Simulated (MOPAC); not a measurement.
**CH7FSiSn (SMILES C[SiH](F)[SnH3]), step by step**

Aim: a geometry optimisation (singlet CH7FSiSn, PM6-D3H4), then the energy (triplet C, PM6-D3H4), then the energy (doublet F, PM6-D3H4), then a single-point energy (doublet H, PM6-D3H4), then a single-point energy (triplet Si, PM6-D3H4), then the energy (triplet Sn, PM6-D3H4) of CH7FSiSn and its partners. 

The results are computed with MOPAC 23.2.5.

6 further runs of the same task are left out: 1 that didn't finish, 5 set aside as unsound or not needed.

### Step 1. The structure to begin with

CH7FSiSn: 11 atoms, total charge 0, spin state singlet. As SMILES, `C[SiH](F)[SnH3]`. Geometry: a GFN2-xTB relaxation, a rough one for these elements and not checked as a minimum. The run starts from this shape.

Bond lengths: C1–Si2 1.884 Å, Si2–F3 1.605 Å, Si2–Sn4 2.521 Å, C1–H5 1.087 Å, C1–H6 1.086 Å, C1–H7 1.085 Å, Si2–H8 1.452 Å, Sn4–H9 1.670 Å, Sn4–H10 1.666 Å, Sn4–H11 1.667 Å. Some angles: C1–Si2–F3 107.3°, C1–Si2–Sn4 110.9°, F3–Si2–Sn4 108.8°, C1–Si2–H8 115.1°, F3–Si2–H8 103.4°, Sn4–Si2–H8 110.9°, Si2–C1–H5 111.3°, Si2–C1–H6 110.4°, Si2–C1–H7 111.6°, Si2–Sn4–H9 116.7°.

### Step 2. A structure relaxation at PM6-D3H4 (run 1)

Contents of ch7fsisn.mop:

```
CYCLES=200 DISP GNORM=0.1 PM6-D3H4 AUX(PRECISION=6) T=10M THREADS=1


C     -0.969790 1     1.489020 1    -0.404660 1
Si     0.595680 1     0.455400 1    -0.580110 1
F      1.808720 1     1.324400 1     0.010660 1
Sn     0.410980 1    -1.684360 1     0.739480 1
H     -1.171360 1     1.726650 1     0.636860 1
H     -0.865750 1     2.426120 1    -0.942610 1
H     -1.837720 1     0.971150 1    -0.800030 1
H      1.007330 1     0.186640 1    -1.946390 1
H      0.112290 1    -1.534250 1     2.376080 1
H      1.739340 1    -2.689300 1     0.687540 1
H     -0.829710 1    -2.671480 1     0.223200 1
```

Started as:

```
$ mopac ch7fsisn.mop
```

ch7fsisn.out:

```text
MOPAC v23.2.5
PM6-D3H4 CALCULATION RESULTS
[...]
 *  GNORM      - EXIT WHEN GRADIENT NORM DROPS BELOW 0.100
[...]
           Empirical Formula: C H7 Si F Sn  =    11 atoms
      MOLECULAR POINT GROUP   :   C1
[...]
 CYCLE:     1 TIME:   0.012 TIME LEFT: 10.00M  GRAD.:    74.629 HEAT: -53.75569
[...]
 CYCLE:    55 TIME:   0.004 TIME LEFT: 10.00M  GRAD.:     0.062 HEAT: -59.58491
[...]
     SCF FIELD WAS ACHIEVED
[...]
                              SUM =        -59.58491 KCAL/MOL = FINAL HEAT OF FORMATION
          TOTAL ENERGY            =       -836.48176 EV
          ELECTRONIC ENERGY       =      -2196.56060 EV
          CORE-CORE REPULSION     =       1360.07884 EV
          COSMO AREA              =        143.60 SQUARE ANGSTROMS
          COSMO VOLUME            =        140.60 CUBIC ANGSTROMS
          GRADIENT NORM           =          0.06166          =       0.01859 PER ATOM
          IONIZATION POTENTIAL    =          8.985534 EV
          HOMO LUMO ENERGIES (EV) =         -8.986  0.148
          NO. OF FILLED LEVELS    =         13
          MOLECULAR WEIGHT        =        184.8402         POINT GROUP:  C1
[...]
                             CARTESIAN COORDINATES
   1    C       -0.961330561     1.537341493    -0.441149883
   2   Si        0.551763597     0.496911394    -0.595171466
   3    F        1.807273946     1.251281844     0.053071339
   4   Sn        0.425016337    -1.724883738     0.768233115
   5    H       -1.199234749     1.759597887     0.628098762
   6    H       -0.834599349     2.505438478    -0.987016769
   7    H       -1.810955316     0.963847080    -0.898511941
   8    H        0.891449907     0.269518646    -1.999230829
   9    H        0.160292665    -1.426225684     2.426069335
  10    H        1.870138464    -2.614174720     0.597890058
  11    H       -0.866090027    -2.671208463     0.176669680
           Empirical Formula: C H7 Si F Sn  =    11 atoms
[...]
              NET ATOMIC CHARGES AND DIPOLE CONTRIBUTIONS
  ATOM NO.   TYPE          CHARGE      No. of ELECS.   s-Pop       p-Pop       d-Pop
    1          C          -0.749027        4.7490     1.08578     3.66325
    2         Si           0.484536        3.5155     1.18775     1.48281     0.84490
    3          F          -0.345832        7.3458     1.93114     5.41469
    4         Sn          -0.011521        4.0115     1.37186     2.63966
    5          H           0.198612        0.8014     0.80139
    6          H           0.198397        0.8016     0.80160
    7          H           0.197248        0.8028     0.80275
    8          H           0.017332        0.9827     0.98267
    9          H           0.005687        0.9943     0.99431
   10          H           0.007745        0.9923     0.99226
   11          H          -0.003178        1.0032     1.00318
 DIPOLE           X         Y         Z       TOTAL
 POINT-CHG.    -1.777    -1.451    -1.202     2.590
 HYBRID        -0.172     0.977     0.641     1.181
 SUM           -1.948    -0.475    -0.561     2.082
[...]
 * JOB ENDED NORMALLY *
[...]
```

It took 0.3 s on 1 thread of Arm Neoverse N1, shared host.

Step by step:

| step | energy from the first frame kept (eV) | largest force (eV/Å) |
| --- | --- | --- |
| 0 | 0.0000 | 1.5488 |
| 3 | -0.1928 | 0.8690 |
| 6 | -0.2211 | 0.5636 |
| 9 | -0.2420 | 0.1846 |
| 12 | -0.2488 | 0.0844 |
| 15 | -0.2504 | 0.0479 |
| 18 | -0.2516 | 0.0317 |
| 21 | -0.2521 | 0.0298 |
| 24 | -0.2523 | 0.0088 |
| 27 | -0.2525 | 0.0146 |
| 30 | -0.2526 | 0.0077 |
| 33 | -0.2527 | 0.0104 |
| 36 | -0.2527 | 0.0039 |
| 39 | -0.2527 | 0.0027 |
| 42 | -0.2527 | 0.0026 |
| 45 | -0.2527 | 0.0041 |
| 48 | -0.2527 | 0.0033 |
| 51 | -0.2528 | 0.0039 |
| 54 | -0.2528 | 0.0016 |

After the run. Bond lengths: C1–Si2 1.843 Å, Si2–F3 1.602 Å, Si2–Sn4 2.610 Å, C1–H5 1.118 Å, C1–H6 1.119 Å, C1–H7 1.122 Å, Si2–H8 1.462 Å, Sn4–H9 1.705 Å, Sn4–H10 1.705 Å, Sn4–H11 1.707 Å. Some angles: C1–Si2–F3 110.1°, C1–Si2–Sn4 113.4°, F3–Si2–Sn4 103.2°, C1–Si2–H8 111.0°, F3–Si2–H8 106.2°, Sn4–Si2–H8 112.4°, Si2–C1–H5 111.5°, Si2–C1–H6 110.8°, Si2–C1–H7 107.4°, Si2–Sn4–H9 111.5°.

### Step 3. The C atom: the energy at PM6-D3H4 (run 2)

Contents of mol.mop:

```
PM6-D3H4 TRIPLET UHF DISP 1SCF AUX(PRECISION=9) THREADS=1


C      0.000000 1     0.000000 1     0.000000 1
```

Run the same way, it converges to -4.23358 Eh (log not shown).

### Step 4. The F atom: the energy at PM6-D3H4 (run 3)

Contents of input.mop:

```
pm6-d3h4 1scf uhf disp threads=1 aux(precision=6)
F charge 0

F      0.000000 1     0.000000 1     0.000000 1
```

Started as:

```
$ mopac input.mop
```

input.out (excerpt; [...] marks lines left out):

```text
MOPAC v23.2.5
PM6-D3H4 CALCULATION RESULTS
[...]
           Empirical Formula: F  =     1 atoms
      MOLECULAR POINT GROUP   :   R3
[...]
     SCF FIELD WAS ACHIEVED
[...]
                              SUM =         18.89000 KCAL/MOL = FINAL HEAT OF FORMATION
          TOTAL ENERGY            =       -468.15758 EV
          ELECTRONIC ENERGY       =       -468.15758 EV
          CORE-CORE REPULSION     =          0.00000 EV
          COSMO AREA              =         37.18 SQUARE ANGSTROMS
          COSMO VOLUME            =         21.31 CUBIC ANGSTROMS
          IONIZATION POTENTIAL    =         11.908548 EV
          ALPHA SOMO LUMO (EV)    =        -11.909
          BETA  SOMO LUMO (EV)    =        -17.552 -3.491
          NO. OF ALPHA ELECTRONS  =          4
          NO. OF BETA  ELECTRONS  =          3
          MOLECULAR WEIGHT        =         18.9984         POINT GROUP:  R3
[...]
                             CARTESIAN COORDINATES
   1    F        0.000000000     0.000000000     0.000000000
           Empirical Formula: F  =     1 atoms
      MOLECULAR POINT GROUP   :   R3
          ALPHA EIGENVALUES
 -43.11154 -15.67100 -15.67100 -11.90855
[...]
              NET ATOMIC CHARGES AND DIPOLE CONTRIBUTIONS
  ATOM NO.   TYPE          CHARGE      No. of ELECS.   s-Pop       p-Pop
    1          F           0.000000        7.0000     2.00000     5.00000
 DIPOLE           X         Y         Z       TOTAL
 POINT-CHG.     0.000     0.000     0.000     0.000
 HYBRID         0.000    -0.000     0.000     0.000
 SUM            0.000    -0.000     0.000     0.000
[...]
                    (S**2)  =    0.750000
[...]
 * JOB ENDED NORMALLY *
[...]
```

Run time: 0.04 s. Hardware: 1 thread of Arm Neoverse N1, shared host.

### Step 5. The H atom: the energy at PM6-D3H4 (run 4)

Contents of h.mop:

```
PM6-D3H4 1SCF DISP UHF CHARGE=0 THREADS=1 AUX(PRECISION=6)
H

H      0.000000 1     0.000000 1     0.000000 1
```

Run the same way, it converges to -0.41332 Eh (log not shown).

### Step 6. The Si atom: a single-point energy at PM6-D3H4 (run 5)

Contents of run.mop:

```
PM6-D3H4 1SCF UHF TRIPLET DISP AUX(PRECISION=6) THREADS=1
job Si

Si     0.000000 +1     0.000000 +1     0.000000 +1
```

Run the same way, it converges to -2.51471 Eh (log not shown).

### Step 7. The Sn atom: a single-point energy at PM6-D3H4 (run 6)

Contents of run.mop:

```
TRIPLET 1SCF DISP UHF PM6-D3H4 AUX(PRECISION=9) THREADS=1
PM6-D3H4 energy

Sn     0.000000 +1     0.000000 +1     0.000000 +1
```

Run the same way, it converges to -2.62167 Eh (log not shown).

### Step 8. What came out

| quantity | value |
| --- | --- |
| run 1, PM6-D3H4: total energy at the end | -30.74014 Eh |
| run 1, PM6-D3H4: dipole moment | 2.08 D |
| run 1, PM6-D3H4: HOMO energy | -8.99 eV |
| run 1, PM6-D3H4: LUMO energy | 0.15 eV |
| run 1, PM6-D3H4: HOMO–LUMO gap | 9.13 eV |
| run 1, PM6-D3H4: dispersion energy | -3.44 kJ/mol |
| run 1, PM6-D3H4: heat of formation | -59.6 kcal/mol |
| C atom: total energy | -4.23358 Eh |
| C atom: dipole moment | 0.00 D |
| C atom: HOMO energy (over α and β) | -8.76 eV |
| C atom: LUMO energy (over α and β) | 0.08 eV |
| C atom: heat of formation | 170.9 kcal/mol |
| C atom: ⟨S²⟩ | 2.000 |
| F atom: total energy | -17.20447 Eh |
| F atom: dipole moment | 0.00 D |
| F atom: HOMO energy (over α and β) | -11.91 eV |
| F atom: heat of formation | 18.9 kcal/mol |
| F atom: ⟨S²⟩ | 0.750 |
| H atom: total energy | -0.41332 Eh |
| H atom: HOMO energy (over α and β) | -11.25 eV |
| H atom: heat of formation | 52.1 kcal/mol |
| H atom: ⟨S²⟩ | 0.750 |
| Si atom: total energy | -2.51471 Eh |
| Si atom: dipole moment | 0.00 D |
| Si atom: HOMO energy (over α and β) | -7.17 eV |
| Si atom: LUMO energy (over α and β) | -2.61 eV |

The optimisation (run 1, PM6-D3H4) took 54 steps and changed the energy by -0.253 eV.
